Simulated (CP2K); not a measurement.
**GFN2-xTB run of C3H6OSi (SMILES OC1=CC[SiH2]1)**

Aim: the energy difference between two shapes of C3H6OSi at GFN2-xTB, from 2 runs. 

The calculation is run with CP2K 2026.2.

2 further runs of the same task are left out: 1 that didn't finish, 1 set aside as unsound or not needed.

## Step 1: The molecule

C3H6OSi has 11 atoms, charge 0, and is taken as a singlet. SMILES: `OC1=CC[SiH2]1`. Geometry: relaxed at GFN2-xTB. This is one conformer, not always the lowest.

Bond lengths: O1–C2 1.360 Å, C2–C3 1.339 Å, C3–C4 1.511 Å, C2–Si5 1.895 Å, C4–Si5 1.929 Å, O1–H6 0.966 Å, C3–H7 1.081 Å, C4–H8 1.090 Å, C4–H9 1.090 Å, Si5–H10 1.461 Å, Si5–H11 1.461 Å. Some angles: O1–C2–C3 130.2°, O1–C2–Si5 134.8°, C3–C2–Si5 95.0°, C2–C3–C4 104.5°, C3–C4–Si5 88.2°, C2–Si5–C4 72.3°, C2–O1–H6 109.5°, C2–C3–H7 129.7°, C4–C3–H7 125.8°, C3–C4–H8 113.2°.

## Step 2: Energy and forces at GFN2-xTB

Contents of molecule.inp:

```
&GLOBAL
 PROJECT molecule
 RUN_TYPE ENERGY_FORCE
 PRINT_LEVEL MEDIUM
&END GLOBAL

&FORCE_EVAL
 METHOD QUICKSTEP
 &DFT
  CHARGE 0
  MULTIPLICITY 1
  &QS
   METHOD XTB
   EPS_DEFAULT 1.0E-10
   &XTB
    GFN_TYPE TBLITE
    &TBLITE
     METHOD GFN2
    &END TBLITE
    CHECK_ATOMIC_CHARGES F
   &END XTB
  &END QS
  &POISSON
   PERIODIC NONE
   POISSON_SOLVER ANALYTIC
  &END POISSON
  &SCF
   SCF_GUESS ATOMIC
   EPS_SCF 1.0E-07
   MAX_SCF 150
   ADDED_MOS 4
   &DIAGONALIZATION
    ALGORITHM STANDARD
   &END DIAGONALIZATION
   &MIXING
    METHOD DIRECT_P_MIXING
    ALPHA 0.4
   &END MIXING
  &END SCF
  &PRINT
   &MOMENTS
    PERIODIC F
    REFERENCE COM
    MAX_MOMENT 1
   &END MOMENTS
   &MO ON
    ENERGIES T
    OCCUPATION_NUMBERS T
    NDIGITS 6
    &EACH
     QS_SCF 0
    &END EACH
    ADD_LAST NUMERIC
   &END MO
   &HIRSHFELD OFF
   &END HIRSHFELD
  &END PRINT
 &END DFT
 &SUBSYS
  &CELL
   ABC [angstrom] 14.4 16.5 16
   PERIODIC NONE
  &END CELL
  &COORD
   O      0.101780     2.263530    -0.536020
   C      0.041640     0.942030    -0.221170
   C     -0.088840     0.341410     0.968030
   C     -0.088240    -1.135200     0.648850
   Si     0.105890    -0.671450    -1.213840
   H      0.032400     2.790390     0.271030
   H     -0.177600     0.774330     1.954120
   H     -1.009820    -1.637910     0.942050
   H      0.736600    -1.673700     1.114920
   H     -1.030220    -0.971240    -2.082750
   H      1.376420    -1.022190    -1.845220
  &END COORD
  &TOPOLOGY
   &CENTER_COORDINATES
   &END CENTER_COORDINATES
  &END TOPOLOGY
 &END SUBSYS
 &PRINT
  &FORCES ON
  &END FORCES
 &END PRINT
&END FORCE_EVAL
```

The run is started by

```bash
$ OMP_NUM_THREADS=1 cp2k.psmp -i molecule.inp -o molecule.out
```

The log of the run (excerpt; [...] marks lines left out):

```text
CP2K| version string:                                       CP2K version 2026.2
[...]
 GLOBAL| Method name                                                        CP2K
[...]
 GLOBAL| Run type                                                   ENERGY_FORCE
[...]
                             - Atoms:                                         11
[...]
                             - Spherical basis functions:                     31
[...]
 Number of electrons:                                                         28
[...]
  *** SCF run converged in    21 steps ***
[...]
  Fermi energy:                                                -0.23952588092531
[...]
 TB_DIPOLE| Moment [Debye]          0.04132264      -0.70127204      -0.57652559
 TB_DIPOLE| Derivative [a.u.]       0.00000000       0.00000000       0.00000000
[...]
 ENERGY| Total FORCE_EVAL ( QS ) energy [hartree]            -15.209787484386300
 FORCES| Atomic forces [hartree/bohr]
 FORCES|   Atom     x               y               z               |f|
 FORCES|      1 -3.89818256E-05  6.54433752E-05 -4.48038189E-05   8.83730744E-05
 FORCES|      2  5.91060732E-05 -1.40722526E-04  2.22777556E-05   1.54248681E-04
 FORCES|      3 -4.35867993E-05 -9.55352905E-05 -3.67740390E-05   1.11261542E-04
 FORCES|      4 -6.82807062E-05  1.53106935E-04  1.94549741E-05   1.68767545E-04
 FORCES|      5  2.72587853E-05 -2.66181278E-05 -4.49191936E-05   5.89007644E-05
 FORCES|      6  6.97136365E-06  1.04176020E-04  4.80195806E-05   1.14922248E-04
 FORCES|      7  6.62089766E-06  1.96728382E-05  7.43294225E-06   2.20477998E-05
 FORCES|      8  1.92001953E-05  5.22640280E-06  3.90603005E-06   2.02785566E-05
 FORCES|      9  5.92575443E-05 -8.85369545E-05  3.07347285E-05   1.10882246E-04
 FORCES|     10  2.05834893E-05 -3.07044141E-06 -1.18165567E-05   2.39319588E-05
 FORCES|     11 -4.81490177E-05  6.85776940E-06  6.48759709E-06   4.90657296E-05
 FORCES| Sum     9.04224612E-17 -3.59175851E-16 -8.31921879E-17
 FORCES| Total atomic force                                       3.79610924E-16
[...]
```

Wall time 0.28 s (1 thread of Arm Neoverse V1, shared host).

## Step 3: The distorted shape at the same level

Contents of run.inp:

```
&GLOBAL
  PROJECT run
  RUN_TYPE ENERGY_FORCE
  PRINT_LEVEL MEDIUM
&END GLOBAL

&FORCE_EVAL
  METHOD Quickstep
  &DFT
    CHARGE 0
    MULTIPLICITY 1
    &QS
      METHOD XTB
      EPS_DEFAULT 1.0E-10
      &XTB
        GFN_TYPE TBLITE
        &TBLITE
          METHOD GFN2
        &END TBLITE
        CHECK_ATOMIC_CHARGES F
      &END XTB
    &END QS
    &POISSON
      PERIODIC NONE
      POISSON_SOLVER ANALYTIC
    &END POISSON
    &SCF
      SCF_GUESS ATOMIC
      EPS_SCF 1.0E-07
      MAX_SCF 150
      ADDED_MOS 4
      &DIAGONALIZATION
        ALGORITHM STANDARD
      &END DIAGONALIZATION
      &MIXING
        METHOD DIRECT_P_MIXING
        ALPHA 0.4
      &END MIXING
    &END SCF
    &PRINT
      &MOMENTS
        PERIODIC F
        REFERENCE COM
        MAX_MOMENT 1
      &END MOMENTS
      &MO ON
        ENERGIES T
        OCCUPATION_NUMBERS T
        NDIGITS 6
        &EACH
          QS_SCF 0
        &END EACH
        ADD_LAST NUMERIC
      &END MO
      &HIRSHFELD OFF
      &END HIRSHFELD
    &END PRINT
  &END DFT
  &SUBSYS
    &CELL
      ABC [angstrom] 14.4 16.5 16
      PERIODIC NONE
    &END CELL
    &COORD
      O      0.101780     2.263530    -0.536020
      C      0.048066     0.780656    -0.320453
      C     -0.088840     0.341410     0.968030
      C     -0.088240    -1.135200     0.648850
      Si     0.105890    -0.671450    -1.213840
      H      0.032400     2.790390     0.271030
      H     -0.177600     0.774330     1.954120
      H     -1.009820    -1.637910     0.942050
      H      0.736600    -1.673700     1.114920
      H     -1.030220    -0.971240    -2.082750
      H      1.376420    -1.022190    -1.845220
    &END COORD
    &TOPOLOGY
      &CENTER_COORDINATES
      &END CENTER_COORDINATES
    &END TOPOLOGY
  &END SUBSYS
  &PRINT
    &FORCES ON
    &END FORCES
  &END PRINT
&END FORCE_EVAL
```

The run is started by

```bash
$ OMP_NUM_THREADS=1 cp2k.psmp run.inp > run.out
```

The log of the run (excerpt; [...] marks lines left out):

```text
CP2K| version string:                                       CP2K version 2026.2
[...]
 GLOBAL| Method name                                                        CP2K
[...]
 GLOBAL| Run type                                                   ENERGY_FORCE
[...]
                             - Atoms:                                         11
[...]
                             - Spherical basis functions:                     31
[...]
 Number of electrons:                                                         28
[...]
  *** SCF run converged in    23 steps ***
[...]
  Fermi energy:                                                -0.27225202595282
[...]
 TB_DIPOLE| Moment [Debye]         -0.01923355      -1.49946360      -0.13860541
 TB_DIPOLE| Derivative [a.u.]       0.00000000       0.00000000       0.00000000
[...]
 ENERGY| Total FORCE_EVAL ( QS ) energy [hartree]            -15.174182520027301
 FORCES| Atomic forces [hartree/bohr]
 FORCES|   Atom     x               y               z               |f|
 FORCES|      1  4.24761544E-04 -4.56557547E-02 -1.45822663E-02   4.79298534E-02
 FORCES|      2 -6.97029390E-03  1.86707147E-01  1.11069485E-01   2.17358170E-01
 FORCES|      3  3.20026173E-03 -1.53649350E-02 -3.60634377E-02   3.93305790E-02
 FORCES|      4 -1.19295272E-03 -1.22764749E-02  8.73335182E-03   1.51131203E-02
 FORCES|      5  4.13366094E-03 -9.88076011E-02 -6.25448860E-02   1.17012358E-01
 FORCES|      6 -3.49428063E-04 -1.36187891E-02  5.95609909E-04   1.36362850E-02
 FORCES|      7  8.41110259E-04  3.07955669E-03 -7.77660545E-03   8.40635047E-03
 FORCES|      8 -1.02956680E-04 -6.62025163E-04  5.52337339E-04   8.68305206E-04
 FORCES|      9  4.50034890E-05 -7.57293483E-04  5.85402312E-04   9.58235148E-04
 FORCES|     10 -6.01959099E-04 -1.31451999E-03 -3.55530380E-04   1.48886515E-03
 FORCES|     11  5.72792494E-04 -1.32930978E-03 -2.13460438E-04   1.46312033E-03
 FORCES| Sum    -1.60461922E-17  2.99239800E-17  6.92263087E-17
 FORCES| Total atomic force                                       7.71051663E-17
[...]
```

It took 0.28 s on 1 thread of Arm Neoverse V1, shared host.

## Step 4: Results

At GFN2-xTB:

| quantity | value |
| --- | --- |
| first shape: total energy | -15.20979 Eh |
| first shape: dipole moment (from atomic charges alone) | 0.91 D |
| first shape: HOMO energy | -9.88 eV |
| first shape: LUMO energy | -5.62 eV |
| first shape: HOMO–LUMO gap | 4.26 eV |
| first shape: largest force on an atom | 0.009 eV/Å |
| distorted shape: total energy | -15.17418 Eh |
| distorted shape: dipole moment (from atomic charges alone) | 1.51 D |
| distorted shape: HOMO energy | -10.22 eV |
| distorted shape: LUMO energy | -6.51 eV |
| distorted shape: HOMO–LUMO gap | 3.70 eV |
| distorted shape: largest force on an atom | 11.177 eV/Å |
| energy change with the atoms displaced | 0.969 eV |

**Reading.** With the atoms displaced the energy rises by 0.97 eV (93.5 kJ/mol). The dipole (first shape) comes from point charges on the atoms alone, without atomic dipoles, so it is partial. The dipole (distorted shape) comes from point charges on the atoms alone, without atomic dipoles, so it is partial.
